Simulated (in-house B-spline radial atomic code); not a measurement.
# Ts⁴⁶⁺: excited configurations

How much energy does it take to promote electrons of Ts⁴⁶⁺ to other shells? Each configuration is solved by itself and compared with the reference.

Program: in-house B-spline radial atomic code version 1. Level of theory: Dirac-Hartree-Fock, average of configuration, Fermi nucleus, basis-set limit. These are calculated values, not measurements, unless marked.

**1. What is computed**

| Property | Result |
| --- | --- |
| element | tennessine (Z = 117) |
| charge | +46 |
| electrons | 71 |
| configuration | [Xe] 4f14 5d3 |
| Hamiltonian | Dirac-Coulomb |
| nucleus | Fermi, rms radius 6.129 fm |

Outer shells as boxes (Hund's rule):

[Xe] 4f14 5d3
```
[Xe] core
4f [↑↓][↑↓][↑↓][↑↓][↑↓][↑↓][↑↓]
5d [↑ ][↑ ][↑ ][  ][  ]
```

The boxes draw the filling by Hund's rule, which heavy ions in jj coupling don't follow; these runs average over all states of the configuration.

The configuration is taken from the isoelectronic series, and need not be the lowest at this charge.

The run's settings:

```ini
Z = 117
electrons = 71.0
configuration = [Xe] 4f14 5d3
hamiltonian = dirac
method = hf
spin_polarised = False
nucleus = fermi
rms_radius = 6.128898200322215
mass_number = 294
atomic_mass = 294.21084
speed_of_light = 137.035999084
```

The reference is known from an earlier run: -52353.202562 hartree in all. Up to eight levels, counted from the top:

| orbital | occupation | energy (eV) | <r> (bohr) |
| --- | --- | --- | --- |
| 4d5/2 | 6 | -3465.77 | 0.2496 |
| 4f5/2 | 6 | -2927.44 | 0.2273 |
| 4f7/2 | 8 | -2879.40 | 0.2324 |
| 5s1/2 | 2 | -2542.75 | 0.3966 |
| 5p1/2 | 2 | -2409.19 | 0.3977 |
| 5p3/2 | 4 | -2056.52 | 0.4626 |
| 5d3/2 | 1.2 | -1865.32 | 0.4685 |
| 5d5/2 | 1.8 | -1811.13 | 0.4843 |

**2. Configuration [Kr] 4d9 4f14 5s2 5p6 5d3 8g1**

Changes to the settings of step 1:

```diff
@@ -2,3 +2,3 @@
 electrons = 71.0
-configuration = [Xe] 4f14 5d3
+configuration = [Kr] 4d9 4f14 5s2 5p6 5d3 8g1
 hamiltonian = dirac
```

Results of the run (chosen fields of its result record, rounded):

```text
{
  "status": "converged",
  "iterations": 9,
  "energy [hartree]": {"total": -52242.1600432, "kinetic": 79348.335013, "nuclear": -144239.612578, "coulomb": 13303.4073356, "exact_exchange": -654.289814032},
  "breit [hartree]": {"gaunt": 104.9911, "retardation": -10.35934, "frequency_dependence": -3.091359},
  "qed [hartree]": {"uehling": -43.66618, "wichmann_kroll": 2.812794},
  "recoil [hartree]": 0.04387694,
  "orbitals [hartree, bohr; first row names the columns]": [
    ["name", "occ", "eps", "<r>"],
    ["1s1/2", 2.0, -8054.9991, 0.0089872],
    ["2s1/2", 2.0, -1736.526, 0.036788],
    ["2p1/2", 2.0, -1698.739, 0.028059],
    ["2p3/2", 4.0, -1182.8937, 0.042375],
    ["3s1/2", 2.0, -522.38016, 0.098198],
    ["3p1/2", 2.0, -503.08824, 0.090238],
    ["3p3/2", 4.0, -376.00465, 0.11549],
    ["3d3/2", 4.0, -345.12413, 0.098378],
    ["3d5/2", 6.0, -324.8099, 0.10505],
    ["4s1/2", 2.0, -198.62123, 0.20941],
    ["4p1/2", 2.0, -188.8221, 0.20424],
    ["4p3/2", 4.0, -150.87911, 0.24721],
    ["4d3/2", 3.6, -135.65043, 0.23753],
    ["4d5/2", 5.4, -129.72523, 0.24837],
    ["4f5/2", 6.0, -110.00221, 0.22606],
    ["4f7/2", 8.0, -108.21812, 0.23103],
    ["5s1/2", 2.0, -95.135478, 0.39434],
    ["5p1/2", 2.0, -90.219739, 0.39516],
    ["5p3/2", 4.0, -77.034387, 0.45915],
    ["5d3/2", 1.2, -69.988396, 0.46438],
    ["5d5/2", 1.8, -67.950532, 0.47998],
    ["8g7/2", 0.44444, -18.482162, 1.6883],
    ["8g9/2", 0.55556, -18.449837, 1.692]
  ],
  "sum_r [bohr^k]": {"-1": 1234.247, "1": 15.92407, "2": 7.809866},
  "energy_minus_base [hartree]": 111.042519
}
```

It took 0.95 s on 1 thread, shared host.

energy_minus_base is the energy less that of the reference run.

**3. Run with [Kr] 4d10 4f14 5s2 5p5 5d3 9d1**

Changes to the settings of step 2:

```diff
@@ -2,3 +2,3 @@
 electrons = 71.0
-configuration = [Kr] 4d9 4f14 5s2 5p6 5d3 8g1
+configuration = [Kr] 4d10 4f14 5s2 5p5 5d3 9d1
 hamiltonian = dirac
```

Result record:

```text
{
  "status": "converged",
  "iterations": 9,
  "energy [hartree]": {"total": -52290.0164669, "kinetic": 79375.1580002, "nuclear": -144376.17973, "coulomb": 13369.4896914, "exact_exchange": -658.484428112},
  "breit [hartree]": {"gaunt": 105.0388, "retardation": -10.36649, "frequency_dependence": -3.083517},
  "qed [hartree]": {"uehling": -43.6505, "wichmann_kroll": 2.811626},
  "recoil [hartree]": 0.04389549,
  "orbitals [hartree, bohr; first row names the columns]": [
    ["name", "occ", "eps", "<r>"],
    ["1s1/2", 2.0, -8053.6825, 0.0089871],
    ["2s1/2", 2.0, -1735.0622, 0.036789],
    ["2p1/2", 2.0, -1697.2838, 0.02806],
    ["2p3/2", 4.0, -1181.437, 0.042379],
    ["3s1/2", 2.0, -521.12676, 0.098224],
    ["3p1/2", 2.0, -501.80368, 0.090268],
    ["3p3/2", 4.0, -374.80723, 0.11556],
    ["3d3/2", 4.0, -343.89027, 0.098335],
    ["3d5/2", 6.0, -323.59954, 0.10501],
    ["4s1/2", 2.0, -197.81308, 0.20974],
    ["4p1/2", 2.0, -188.03075, 0.20475],
    ["4p3/2", 4.0, -150.24728, 0.24804],
    ["4d3/2", 4.0, -134.88466, 0.23827],
    ["4d5/2", 6.0, -128.99412, 0.24924],
    ["4f5/2", 6.0, -109.24233, 0.22695],
    ["4f7/2", 8.0, -107.47246, 0.23199],
    ["5s1/2", 2.0, -94.680743, 0.39535],
    ["5p1/2", 1.6667, -89.886752, 0.39625],
    ["5p3/2", 3.3333, -76.830276, 0.46036],
    ["5d3/2", 1.2, -69.745033, 0.4663],
    ["5d5/2", 1.8, -67.722782, 0.4818],
    ["9d3/2", 0.4, -16.814803, 2.0406],
    ["9d5/2", 0.6, -16.582401, 2.0699]
  ],
  "sum_r [bohr^k]": {"-1": 1235.414, "1": 16.13777, "2": 9.181981},
  "energy_minus_base [hartree]": 63.1860951
}
```

Run time: 2.2 s. Hardware: 1 thread, shared host.

**4. Configuration [Kr] 4d10 4f14 5s2 5p5 5d3 9s1**

Changes to the settings of step 3:

```diff
@@ -2,3 +2,3 @@
 electrons = 71.0
-configuration = [Kr] 4d10 4f14 5s2 5p5 5d3 9d1
+configuration = [Kr] 4d10 4f14 5s2 5p5 5d3 9s1
 hamiltonian = dirac
```

Result record:

```text
{
  "status": "converged",
  "iterations": 9,
  "energy [hartree]": {"total": -52292.8191982, "kinetic": 79382.8017408, "nuclear": -144391.200976, "coulomb": 13374.095391, "exact_exchange": -658.515353811},
  "breit [hartree]": {"gaunt": 105.0458, "retardation": -10.36713, "frequency_dependence": -3.083159},
  "qed [hartree]": {"uehling": -43.65788, "wichmann_kroll": 2.812047},
  "recoil [hartree]": 0.04390522,
  "orbitals [hartree, bohr; first row names the columns]": [
    ["name", "occ", "eps", "<r>"],
    ["1s1/2", 2.0, -8053.6002, 0.0089871],
    ["2s1/2", 2.0, -1734.9991, 0.036789],
    ["2p1/2", 2.0, -1697.2143, 0.02806],
    ["2p3/2", 4.0, -1181.3721, 0.042379],
    ["3s1/2", 2.0, -521.0655, 0.098223],
    ["3p1/2", 2.0, -501.7393, 0.090267],
    ["3p3/2", 4.0, -374.74268, 0.11556],
    ["3d3/2", 4.0, -343.82568, 0.098335],
    ["3d5/2", 6.0, -323.5348, 0.10501],
    ["4s1/2", 2.0, -197.75095, 0.20974],
    ["4p1/2", 2.0, -187.96526, 0.20475],
    ["4p3/2", 4.0, -150.18243, 0.24804],
    ["4d3/2", 4.0, -134.81845, 0.23827],
    ["4d5/2", 6.0, -128.92798, 0.24924],
    ["4f5/2", 6.0, -109.17647, 0.22695],
    ["4f7/2", 8.0, -107.40659, 0.232],
    ["5s1/2", 2.0, -94.61983, 0.39534],
    ["5p1/2", 1.6667, -89.822309, 0.39626],
    ["5p3/2", 3.3333, -76.767475, 0.46037],
    ["5d3/2", 1.2, -69.680854, 0.46634],
    ["5d5/2", 1.8, -67.658898, 0.48185],
    ["9s1/2", 1.0, -19.478114, 1.8154]
  ],
  "sum_r [bohr^k]": {"-1": 1235.542, "1": 15.89515, "2": 8.115364},
  "energy_minus_base [hartree]": 60.3833639
}
```

Wall time 1.4 s (1 thread, shared host).

**5. [Xe] 4f14 5d2 6p1**

Changes to the settings of step 4:

```diff
@@ -2,3 +2,3 @@
 electrons = 71.0
-configuration = [Kr] 4d10 4f14 5s2 5p5 5d3 9s1
+configuration = [Xe] 4f14 5d2 6p1
 hamiltonian = dirac
```

Result record:

```text
{
  "status": "converged",
  "iterations": 9,
  "energy [hartree]": {"total": -52334.2806987, "kinetic": 79448.3561216, "nuclear": -144569.41344, "coulomb": 13447.9270742, "exact_exchange": -661.150454192},
  "breit [hartree]": {"gaunt": 105.1917, "retardation": -10.38604, "frequency_dependence": -3.094445},
  "qed [hartree]": {"uehling": -43.66352, "wichmann_kroll": 2.812698},
  "recoil [hartree]": 0.04386836,
  "orbitals [hartree, bohr; first row names the columns]": [
    ["name", "occ", "eps", "<r>"],
    ["1s1/2", 2.0, -8052.1743, 0.0089873],
    ["2s1/2", 2.0, -1733.8109, 0.03679],
    ["2p1/2", 2.0, -1695.9947, 0.028061],
    ["2p3/2", 4.0, -1180.2187, 0.04238],
    ["3s1/2", 2.0, -519.99312, 0.098228],
    ["3p1/2", 2.0, -500.67131, 0.090266],
    ["3p3/2", 4.0, -373.69004, 0.11555],
    ["3d3/2", 4.0, -342.74653, 0.098347],
    ["3d5/2", 6.0, -322.46039, 0.10502],
    ["4s1/2", 2.0, -196.75909, 0.20978],
    ["4p1/2", 2.0, -186.97874, 0.20464],
    ["4p3/2", 4.0, -149.22663, 0.24783],
    ["4d3/2", 4.0, -133.82294, 0.23847],
    ["4d5/2", 6.0, -127.93666, 0.24942],
    ["5s1/2", 2.0, -93.88173, 0.39584],
    ["5p1/2", 2.0, -88.952212, 0.3968],
    ["5p3/2", 4.0, -75.91509, 0.4616],
    ["4f5/2", 6.0, -108.17723, 0.22714],
    ["4f7/2", 8.0, -106.40834, 0.23219],
    ["5d3/2", 0.8, -68.938036, 0.46736],
    ["5d5/2", 1.2, -66.931957, 0.48299],
    ["6p1/2", 0.33333, -52.251759, 0.665],
    ["6p3/2", 0.66667, -46.490753, 0.74937]
  ],
  "sum_r [bohr^k]": {"-1": 1237.065, "1": 14.77717, "2": 5.004683},
  "energy_minus_base [hartree]": 18.9218634
}
```

Wall time 0.71 s (1 thread, shared host).

**6. Configuration [Xe] 4f13 5d4**

Changes to the settings of step 5:

```diff
@@ -2,3 +2,3 @@
 electrons = 71.0
-configuration = [Xe] 4f14 5d2 6p1
+configuration = [Xe] 4f13 5d4
 hamiltonian = dirac
```

Result record:

```text
{
  "status": "converged",
  "iterations": 9,
  "energy [hartree]": {"total": -52314.5880218, "kinetic": 79427.9704616, "nuclear": -144487.940515, "coulomb": 13403.0509392, "exact_exchange": -657.668907725},
  "breit [hartree]": {"gaunt": 105.1926, "retardation": -10.39191, "frequency_dependence": -3.093501},
  "qed [hartree]": {"uehling": -43.66112, "wichmann_kroll": 2.812476},
  "recoil [hartree]": 0.04389079,
  "orbitals [hartree, bohr; first row names the columns]": [
    ["name", "occ", "eps", "<r>"],
    ["1s1/2", 2.0, -8052.8412, 0.0089872],
    ["2s1/2", 2.0, -1734.5161, 0.036792],
    ["2p1/2", 2.0, -1696.6728, 0.028062],
    ["2p3/2", 4.0, -1180.9518, 0.042384],
    ["3s1/2", 2.0, -520.90785, 0.098229],
    ["3p1/2", 2.0, -501.56373, 0.090271],
    ["3p3/2", 4.0, -374.59003, 0.11554],
    ["3d3/2", 4.0, -343.63465, 0.09833],
    ["3d5/2", 6.0, -323.35724, 0.10499],
    ["4s1/2", 2.0, -197.40364, 0.20946],
    ["4p1/2", 2.0, -187.63195, 0.20429],
    ["4p3/2", 4.0, -149.69538, 0.24728],
    ["4d3/2", 4.0, -134.32525, 0.23778],
    ["4d5/2", 6.0, -128.40043, 0.24867],
    ["5s1/2", 2.0, -94.032933, 0.39519],
    ["5p1/2", 2.0, -89.14088, 0.39614],
    ["5p3/2", 4.0, -76.0502, 0.46061],
    ["4f5/2", 5.5714, -108.80999, 0.22617],
    ["4f7/2", 7.4286, -107.02591, 0.23115],
    ["5d3/2", 1.6, -68.954445, 0.46612],
    ["5d5/2", 2.4, -66.935369, 0.4819]
  ],
  "sum_r [bohr^k]": {"-1": 1236.369, "1": 14.74408, "2": 4.850743},
  "energy_minus_base [hartree]": 38.6145403
}
```

Run time: 0.67 s. Hardware: 1 thread, shared host.

**7. Energies above the reference**

| net move | configuration | energy above the reference (eV) | largest <r> (bohr) |
| --- | --- | --- | --- |
| 5d → 6p | [Xe] 4f14 5d2 6p1 | 514.89 | 0.749 |
| 4f → 5d | [Xe] 4f13 5d4 | 1050.76 | 0.482 |
| 5p → 9s | [Kr] 4d10 4f14 5s2 5p5 5d3 9s1 | 1643.12 | 1.82 |
| 5p → 9d | [Kr] 4d10 4f14 5s2 5p5 5d3 9d1 | 1719.38 | 2.07 |
| 4d → 8g | [Kr] 4d9 4f14 5s2 5p6 5d3 8g1 | 3021.62 | 1.69 |

Quantum defects of the promoted electron, δ = n − ζ/√(−2ε) with ζ = 47 and ε its orbital energy in hartree:

| promotion | δ |
| --- | --- |
| 5d → 6p | 1.223 |
| 5p → 9s | 1.470 |
| 5p → 9d | 0.861 |
| 4d → 8g | 0.266 |

**Reading.** The energies run from 514.89 eV (5d → 6p) to 3021.62 eV (4d → 8g). 1 of them lies more than 2 % above the ionisation threshold that Koopmans' theorem gives (1811.13 eV), where such states can decay by emitting an electron. Two partly filled shells share a symmetry and can mix in the average, which may lower the energy, for: 5p → 9d; 4d → 8g. These are averages over configurations, without correlation, not spectroscopic levels.
